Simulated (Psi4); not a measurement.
**ZrO (SMILES [O][Zr]): DSD-PBEP86/def2-TZVP (core potential, density fitting for correlation)**

What is the energy change on altering one bond length of ZrO at DSD-PBEP86/def2-TZVP (core potential, density fitting for correlation)? 

Program for the calculation: Psi4 1.11.

1 further run of the same task is left out (it didn't finish). Runs told in other sessions of the task aren't counted.

## 1. The molecule

ZrO: 2 atoms, total charge 0, spin state singlet. SMILES: `[O][Zr]`. Geometry: the measured bond length.

Bond lengths: O1–Zr2 1.712 Å.

## 2. A single-point energy at DSD-PBEP86/def2-TZVP (core potential, density fitting for correlation)

Contents of calc.inp:

```
memory 1.6 GB

molecule {
  0 1
  O      0.000000     0.000000     0.000000
  Zr     0.000000     0.000000     1.711600
  units angstrom
  symmetry c1
}

set globals {
  basis                def2-TZVP
  puream               true
  e_convergence        1e-09
  d_convergence        1e-08
  scf_type             pk
  dft_radial_points    99
  dft_spherical_points 590
  num_frozen_docc      1
}

energy("dsd-pbep86")
print_variables()
```

Command:

```console
$ psi4 -n 1 calc.inp calc.out
```

calc.out:

```text
[...]
    !!!  WARNING: ECP capability is in beta. Please check occupations closely.  !!!
[...]
  Running in c1 symmetry.
[...]
  Nuclear repulsion =   29.680423127085774
[...]
  Multiplicity = 1
[...]
  Nalpha       = 10
  Nbeta        = 10
[...]
    Number of basis functions: 71
[...]
   @RKS iter   1:  -121.35631769684454   -2.30804e-01   1.30357e-02 ADIIS/DIIS
[...]
   @RKS iter  16:  -121.75003083194510   -3.82272e-12   4.84995e-09 DIIS
[...]
    Orbital Energies [Eh]
    ---------------------
    Doubly Occupied:
       1A    -20.060390     2A     -2.479126     3A     -1.553326
       4A     -1.502338     5A     -1.502338     6A     -1.068534
       7A     -0.456426     8A     -0.451187     9A     -0.451187
      10A     -0.232318
[...]
  @RKS Final Energy:  -121.75003083194510
   => Energetics <=
    Nuclear Repulsion Energy =             29.6804231270857741
    One-Electron Energy =                -240.4116777889473155
    Two-Electron Energy =                  93.1081459120700998
    DFT Exchange-Correlation Energy =      -4.1269220821536443
    Empirical Dispersion Energy =           0.0000000000000000
    VV10 Nonlocal Energy =                  0.0000000000000000
    Total Energy =                       -121.7500308319450966
[...]
 Multipole Moments:
 ------------------------------------------------------------------------------------
     Multipole            Electronic (a.u.)      Nuclear  (a.u.)        Total (a.u.)
 ------------------------------------------------------------------------------------
 L = 1.  Multiply by 2.5417464519 to convert [e a0] to [Debye]
 Dipole X            :          0.0000000            0.0000000            0.0000000
 Dipole Y            :          0.0000001            0.0000000            0.0000001
 Dipole Z            :         17.2510379          -16.1050990            1.1459390
 Magnitude           :                                                    1.1459390
[...]
```


## 3. The distorted shape at the same level

Contents of calc.dat:

```
memory 1.6 GB

molecule {
  0 1
  O
  Zr 1 R2

  R2 = 2.2251
  units angstrom
  symmetry c1
  no_reorient
  no_com
}

set {
  basis                def2-TZVP
  puream               true
  e_convergence        1e-09
  d_convergence        1e-08
  scf_type             pk
  dft_radial_points    99
  dft_spherical_points 590
  num_frozen_docc      1
}

e, wfn = energy("dsd-pbep86", return_wfn=True)
print_variables()
```

Command:

```console
$ psi4 -i calc.dat -o calc.out -n 1
```

calc.out:

```text
[...]
    !!!  WARNING: ECP capability is in beta. Please check occupations closely.  !!!
[...]
  Running in c1 symmetry.
[...]
  Nuclear repulsion =   22.830889499042744
[...]
  Multiplicity = 1
[...]
  Nalpha       = 10
  Nbeta        = 10
[...]
    Number of basis functions: 71
[...]
   @RKS iter   1:  -121.03771041468607   -2.30911e-01   1.35712e-02 DIIS/ADIIS
[...]
   @RKS iter  23:  -121.60648912261847   -4.91696e-12   4.35812e-09 DIIS
[...]
    Orbital Energies [Eh]
    ---------------------
    Doubly Occupied:
       1A    -20.019996     2A     -2.528900     3A     -1.552467
       4A     -1.552467     5A     -1.540562     6A     -1.014062
       7A     -0.361678     8A     -0.332366     9A     -0.332366
      10A     -0.266963
[...]
  @RKS Final Energy:  -121.60648912261847
   => Energetics <=
    Nuclear Repulsion Energy =             22.8308894990427440
    One-Electron Energy =                -226.9752533149745091
    Two-Electron Energy =                  86.6069951968253520
    DFT Exchange-Correlation Energy =      -4.0691205035120515
    Empirical Dispersion Energy =           0.0000000000000000
    VV10 Nonlocal Energy =                  0.0000000000000000
    Total Energy =                       -121.6064891226184699
[...]
 Multipole Moments:
 ------------------------------------------------------------------------------------
     Multipole            Electronic (a.u.)      Nuclear  (a.u.)        Total (a.u.)
 ------------------------------------------------------------------------------------
 L = 1.  Multiply by 2.5417464519 to convert [e a0] to [Debye]
 Dipole X            :          0.0000006            0.0000000            0.0000006
 Dipole Y            :         -0.0000012            0.0000000           -0.0000012
 Dipole Z            :         23.7821643          -20.9368169            2.8453475
 Magnitude           :                                                    2.8453475
[...]
```


## 4. Summary of results

At DSD-PBEP86/def2-TZVP (core potential, density fitting for correlation), 1 core orbital frozen:

```
                                                          quantity          value
                                         first shape: total energy  -122.04411 Eh
                    first shape: HOMO energy (SCF part's orbitals)       -6.32 eV
                    first shape: LUMO energy (SCF part's orbitals)       -0.74 eV
                  first shape: HOMO–LUMO gap (SCF part's orbitals)        5.58 eV
                                     distorted shape: total energy  -121.93956 Eh
                distorted shape: HOMO energy (SCF part's orbitals)       -7.26 eV
                distorted shape: LUMO energy (SCF part's orbitals)       -1.72 eV
              distorted shape: HOMO–LUMO gap (SCF part's orbitals)        5.55 eV
energy change with the O1–Zr2 bond stretched from 1.712 to 2.225 Å       2.845 eV
```

In words: With the O1–Zr2 bond stretched from 1.712 to 2.225 Å the energy rises by 2.84 eV (66 kcal/mol). The first shape isn't relaxed at this level, so the change isn't measured from a minimum.

Run times: of two timed runs behind this (inputs of 2 atoms), the shorter took 5.4 s of wall time and the longer 6.6 s, on one thread of AMD EPYC 7B13 (Zen 3). The hosts were shared, so the times are rough.
